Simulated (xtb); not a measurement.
**C2H5OSi (SMILES C=C[SiH]O): GFN2-xTB**

What is the adiabatic electron affinity of C2H5OSi at GFN2-xTB? 

The calculation is run with xtb 6.7.1.

4 further runs of the same task are left out: 4 set aside as unsound or not needed.

## 1. The structure to begin with

C2H5OSi: 9 atoms, total charge 0, spin state doublet. SMILES: `C=C[SiH]O`. The shape comes from a force field and isn't a relaxed structure. The run starts from this shape.

Bond lengths: C1–C2 1.283 Å, C2–Si3 1.818 Å, Si3–O4 1.588 Å, C1–H5 1.134 Å, C1–H6 1.123 Å, C2–H7 1.088 Å, Si3–H8 1.461 Å, O4–H9 1.015 Å. Angles: C1–C2–Si3 125.7°, C2–Si3–O4 112.6°, C1–C2–H7 120.1°, Si3–C2–H7 114.1°, C2–C1–H5 121.8°, C2–C1–H6 126.1°, C2–Si3–H8 109.0°, O4–Si3–H8 111.4°, Si3–O4–H9 116.8°, H5–C1–H6 111.9°.

## 2. A structure relaxation at GFN2-xTB

The input, xtb.inp:

```
$chrg 0
$spin 1
$end
```

The input, mol.coord:

```
$coord
      0.167996652479      2.409211836285     -1.338115068848  c
      0.868518126878      0.088061237408     -1.289360134832  c
      1.070718822213     -1.886891535439      1.513859598438  si
     -1.140260743599     -1.341894521097      3.468025383913  o
     -0.004913287924      3.498449974520     -3.175117834596  h
     -0.507013519237      3.544937237185      0.321820359024  h
      1.490804939717     -0.839038399334     -3.015435977065  h
      1.105489782906     -4.539689069188      0.746630791840  h
     -2.884100011404     -1.020452107298      2.735567538008  h
$end
```

The run is started by

```sh
xtb mol.coord --json --gfn 2 --opt -I xtb.inp > run.log 2> xtb.err
```

Output:

```text
* xtb version 6.7.1
   ID    Z sym.   atoms
    1    6 c      1, 2
    2   14 si     3
    3    8 o      4
    4    1 h      5-9

           -------------------------------------------------
          |                Calculation Setup                |
           -------------------------------------------------

          program call               : xtb mol.coord --json --gfn 2 --opt -I xtb.inp
          coordinate file            : mol.coord
          omp threads                :                     1

           -------------------------------------------------
          |                 G F N 2 - x T B                 |
           -------------------------------------------------

      * Hamiltonian:
        H0-scaling (s, p, d)           1.850000    2.230000    2.230000
        zeta-weighting                 0.500000
      * Dispersion:
        s8                             2.700000
        a1                             0.520000
        a2                             5.000000
        s9                             5.000000
      * Repulsion:
        kExp                           1.500000    1.000000
        rExp                           1.000000
      * Coulomb:
        alpha                          2.000000
        third order                    shell-resolved
        anisotropic                    true
        a3                             3.000000
        a5                             4.000000
        cn-shift                       1.200000
        cn-exp                         4.000000
        max-rad                        5.000000

          ...................................................
          :                      SETUP                      :
          :.................................................:
          :  # basis functions                  27          :
          :  # atomic orbitals                  26          :
          :  # shells                           14          :
          :  # electrons                        23          :
          :  max. iterations                   250          :
          :  Hamiltonian                  GFN2-xTB          :
          :  restarted?                      false          :
          :  GBSA solvation                  false          :
          :  PC potential                    false          :
          :  electronic temp.          300.0000000     K    :
          :  accuracy                    1.0000000          :
          :  -> integral cutoff          0.2500000E+02      :
          :  -> integral neglect         0.1000000E-07      :
          :  -> SCF convergence          0.1000000E-05 Eh   :
          :  -> wf. convergence          0.1000000E-03 e    :
          :  Broyden damping             0.4000000          :
          :  net charge                          0          :
          :  unpaired electrons                  1          :
          ...................................................

 iter      E             dE          RMSdq      gap      omega  full diag
   1    -12.7091453 -0.127091E+02  0.517E+00    1.95       0.0  T
   2    -12.7198142 -0.106689E-01  0.313E+00    1.87       1.0  T
   3    -12.7193331  0.481134E-03  0.989E-01    2.20       1.0  T
[... 8 lines of this table left out ...]
  12    -12.7213872  0.463416E-10  0.236E-04    2.10     141.3  T

   *** convergence criteria satisfied after 12 iterations ***

         #    Occupation            Energy/Eh            Energy/eV
      -------------------------------------------------------------
         1        2.0000           -0.7479331             -20.3523
       ...           ...                  ...                  ...
         6        2.0000           -0.4894114             -13.3176
         7        2.0000           -0.4764871             -12.9659
         8        2.0000           -0.4695388             -12.7768
[... 8 lines of this table left out ...]
        17                          0.0175747               0.4782
       ...                                ...                  ...
        26                          0.8552694              23.2731
      -------------------------------------------------------------
                  HL-Gap            0.0771386 Eh            2.0990 eV
             Fermi-level           -0.2880916 Eh           -7.8394 eV

 SCC (total)                   0 d,  0 h,  0 min,  0.003 sec
 SCC setup                      ...        0 min,  0.000 sec (  1.881%)
 Dispersion                     ...        0 min,  0.000 sec (  0.946%)
 classical contributions        ...        0 min,  0.000 sec (  0.365%)
 integral evaluation            ...        0 min,  0.001 sec ( 18.004%)
 iterations                     ...        0 min,  0.002 sec ( 50.463%)
 molecular gradient             ...        0 min,  0.001 sec ( 26.284%)
 printout                       ...        0 min,  0.000 sec (  1.772%)

[... 3 lines left out ...]
         :: total energy             -12.553953967109 Eh    ::
[... 39 lines left out ...]
          :   energy convergence         0.5000000E-05 Eh   :
          :   grad. convergence          0.1000000E-02 Eh/α :
[... 26 lines left out ...]
 * total energy  :   -12.5539540 Eh     change       -0.2290150E-09 Eh
[... 16 lines left out ...]
 * total energy  :   -12.5635383 Eh     change       -0.9584357E-02 Eh
[... 16 lines left out ...]
 * total energy  :   -12.5654579 Eh     change       -0.1919597E-02 Eh
[... 16 lines left out ...]
 * total energy  :   -12.5660748 Eh     change       -0.6168901E-03 Eh
[... 16 lines left out ...]
 * total energy  :   -12.5664009 Eh     change       -0.3261107E-03 Eh
[... 16 lines left out ...]
 * total energy  :   -12.5666287 Eh     change       -0.2277509E-03 Eh
[... 16 lines left out ...]
 * total energy  :   -12.5667878 Eh     change       -0.1590980E-03 Eh
[... 16 lines left out ...]
 * total energy  :   -12.5669264 Eh     change       -0.1386390E-03 Eh
[... 16 lines left out ...]
 * total energy  :   -12.5669855 Eh     change       -0.5906384E-04 Eh
[... 18 lines left out ...]
 * total energy  :   -12.5670042 Eh     change       -0.1877185E-04 Eh
[... 18 lines left out ...]
 * total energy  :   -12.5670070 Eh     change       -0.2762764E-05 Eh
[... 16 lines left out ...]
 * total energy  :   -12.5670076 Eh     change       -0.6345434E-06 Eh
[... 18 lines left out ...]
 * total energy  :   -12.5670110 Eh     change       -0.3406795E-05 Eh
[... 4 lines left out ...]
   *** GEOMETRY OPTIMIZATION CONVERGED AFTER 13 ITERATIONS ***
[... 2 lines left out ...]
 total energy gain   :        -0.0130571 Eh       -8.1934 kcal/mol
[... 15 lines left out ...]
 final structure:
[... 34 lines left out ...]
          |                Final Singlepoint                |
[... 18 lines left out ...]
          :  -> SCF convergence          0.1000000E-05 Eh   :
          :  -> wf. convergence          0.1000000E-03 e    :
[... 10 lines left out ...]
   *** convergence criteria satisfied after 3 iterations ***
[... 16 lines left out ...]
 SCC (total)                   0 d,  0 h,  0 min,  0.002 sec
 SCC setup                      ...        0 min,  0.000 sec (  2.138%)
 Dispersion                     ...        0 min,  0.000 sec (  0.782%)
 classical contributions        ...        0 min,  0.000 sec (  0.312%)
 integral evaluation            ...        0 min,  0.000 sec ( 23.304%)
 iterations                     ...        0 min,  0.000 sec ( 24.785%)
 molecular gradient             ...        0 min,  0.001 sec ( 45.787%)
 printout                       ...        0 min,  0.000 sec (  2.633%)

         :::::::::::::::::::::::::::::::::::::::::::::::::::::
         ::                     SUMMARY                     ::
         :::::::::::::::::::::::::::::::::::::::::::::::::::::
         :: total energy             -12.567011049447 Eh    ::
         :: gradient norm              0.000627018093 Eh/a0 ::
         :: HOMO-LUMO gap              1.903654690547 eV    ::
         ::.................................................::
         :: SCC energy               -12.726064540951 Eh    ::
         :: -> isotropic ES            0.033104654079 Eh    ::
         :: -> anisotropic ES          0.002927925069 Eh    ::
         :: -> anisotropic XC          0.006154353518 Eh    ::
         :: -> dispersion             -0.004842100537 Eh    ::
         :: repulsion energy           0.159053491504 Eh    ::
         :: add. restraining           0.000000000000 Eh    ::
         :: total charge               0.000000000000 e     ::
         :::::::::::::::::::::::::::::::::::::::::::::::::::::

           -------------------------------------------------
          |                Property Printout                |
           -------------------------------------------------

    * Orbital Energies and Occupations

         #    Occupation            Energy/Eh            Energy/eV
      -------------------------------------------------------------
         1        2.0000           -0.7426567             -20.2087
         2        2.0000           -0.6428258             -17.4922
         3        2.0000           -0.5870731             -15.9751
[... 19 lines of this table left out ...]
        23                          0.5090410              13.8517
       ...                                ...                  ...
        26                          0.8260022              22.4767
      -------------------------------------------------------------
                  HL-Gap            0.0699580 Eh            1.9037 eV
             Fermi-level           -0.2855493 Eh           -7.7702 eV

     #   Z          covCN         q      C6AA      α(0)
     1   6 c        2.852    -0.094    30.343     9.028
     2   6 c        2.787    -0.134    31.414     9.181
     3  14 si       2.594     0.417   178.977    29.364
[... 5 lines of this table left out ...]
     9   1 h        0.808     0.293     0.743     1.353

 Mol. C6AA /au·bohr⁶  :       1346.389346
 Mol. C8AA /au·bohr⁸  :      47872.769317
 Mol. α(0) /au        :         66.419772

Wiberg/Mayer (AO) data.
largest (>0.10) Wiberg bond orders for each atom

 ---------------------------------------------------------------------------
     #   Z sym  total        # sym  WBO       # sym  WBO       # sym  WBO
 ---------------------------------------------------------------------------
     1   6 c    3.968 --     2 c    1.848     6 h    0.982     5 h    0.977
                             3 si   0.147
     2   6 c    3.975 --     1 c    1.848     3 si   1.032     7 h    0.980
     3  14 si   3.295 --     4 o    1.198     2 c    1.032     8 h    0.872
                             1 c    0.147
     4   8 o    2.183 --     3 si   1.198     9 h    0.883
     5   1 h    1.000 --     1 c    0.977
     6   1 h    1.000 --     1 c    0.982
     7   1 h    1.000 --     2 c    0.980
     8   1 h    0.995 --     3 si   0.872
     9   1 h    0.914 --     4 o    0.883
 ---------------------------------------------------------------------------

Topologies differ in total number of bonds
Writing topology from bond orders to xtbtopo.mol

molecular dipole:
                 x           y           z       tot (Debye)
 q only:       -0.130      -0.331      -0.003
   full:       -0.457      -0.215      -0.125       1.321
molecular quadrupole (traceless):
                xx          xy          yy          xz          yz          zz
 q only:        3.331      -0.674      -0.225      -0.738       0.840      -3.106
  q+dip:        2.262      -0.295       1.178      -2.606       0.590      -3.440
   full:        3.395      -0.212       0.072      -2.184       0.735      -3.467

           -------------------------------------------------
          |                Geometry Summary                 |
           -------------------------------------------------

      molecular mass/u    :       73.1460792
   center of mass at/Å    :        0.1453238      -0.3388775       0.4110194
  moments of inertia/u·Å² :        0.3892903E+02   0.1264979E+03   0.1629407E+03
rotational constants/cm⁻¹ :        0.4330350E+00   0.1332641E+00   0.1034587E+00

 * 8 selected distances

     #   Z          #   Z                                           value/Å
     1   6 c        2   6 c                                       1.3403838
     2   6 c        3  14 si                                      1.8425758 (max)
     3  14 si       4   8 o                                       1.6267717
     1   6 c        5   1 h                                       1.0777945
     1   6 c        6   1 h                                       1.0778176
     2   6 c        7   1 h                                       1.0830951
     3  14 si       8   1 h                                       1.4536866
     4   8 o        9   1 h                                       0.9570581 (min)

 * 6 distinct bonds (by element types)

   Z      Z             #   av. dist./Å        max./Å        min./Å
   1 H    6 C           3     1.0795690     1.0830951     1.0777945
   6 C    6 C           1     1.3403838     1.3403838     1.3403838
   1 H    8 O           1     0.9570581     0.9570581     0.9570581
   1 H   14 Si          1     1.4536866     1.4536866     1.4536866
   6 C   14 Si          1     1.8425758     1.8425758     1.8425758
   8 O   14 Si          1     1.6267717     1.6267717     1.6267717

optimized geometry written to: xtbopt.coord

           -------------------------------------------------
          | TOTAL ENERGY              -12.567011049447 Eh   |
          | GRADIENT NORM               0.000627018093 Eh/α |
          | HOMO-LUMO GAP               1.903654690547 eV   |
           -------------------------------------------------

------------------------------------------------------------------------
------------------------------------------------------------------------
 total:
 * wall-time:     0 d,  0 h,  0 min,  0.042 sec
 *  cpu-time:     0 d,  0 h,  0 min,  0.042 sec
 * ratio c/w:     1.000 speedup
 SCF:
 * wall-time:     0 d,  0 h,  0 min,  0.003 sec
 *  cpu-time:     0 d,  0 h,  0 min,  0.003 sec
 * ratio c/w:     1.000 speedup
 ANC optimizer:
 * wall-time:     0 d,  0 h,  0 min,  0.033 sec
 *  cpu-time:     0 d,  0 h,  0 min,  0.033 sec
 * ratio c/w:     1.000 speedup
```

Standard error:

```text
normal termination of xtb
```

It took 0.063 s on 1 thread of Intel Xeon 6975P-C (Granite Rapids), shared host.

Step by step:

```
step  energy from the first frame kept (eV)
   0                                 0.0000
   1                                -0.2608
   2                                -0.3130
   3                                -0.3298
   4                                -0.3387
   5                                -0.3449
   6                                -0.3492
   7                                -0.3530
   8                                -0.3546
   9                                -0.3551
  10                                -0.3552
  11                                -0.3552
  12                                -0.3553
```

After the run. Bond lengths: C1–C2 1.340 Å, C2–Si3 1.843 Å, Si3–O4 1.627 Å, C1–H5 1.078 Å, C1–H6 1.078 Å, C2–H7 1.083 Å, Si3–H8 1.454 Å, O4–H9 0.957 Å. Angles: C1–C2–Si3 125.5°, C2–Si3–O4 117.2°, C1–C2–H7 117.8°, Si3–C2–H7 116.4°, C2–C1–H5 122.3°, C2–C1–H6 121.8°, C2–Si3–H8 117.0°, O4–Si3–H8 111.0°, Si3–O4–H9 122.4°, H5–C1–H6 115.9°.

(Continued in part 2 of 2.)
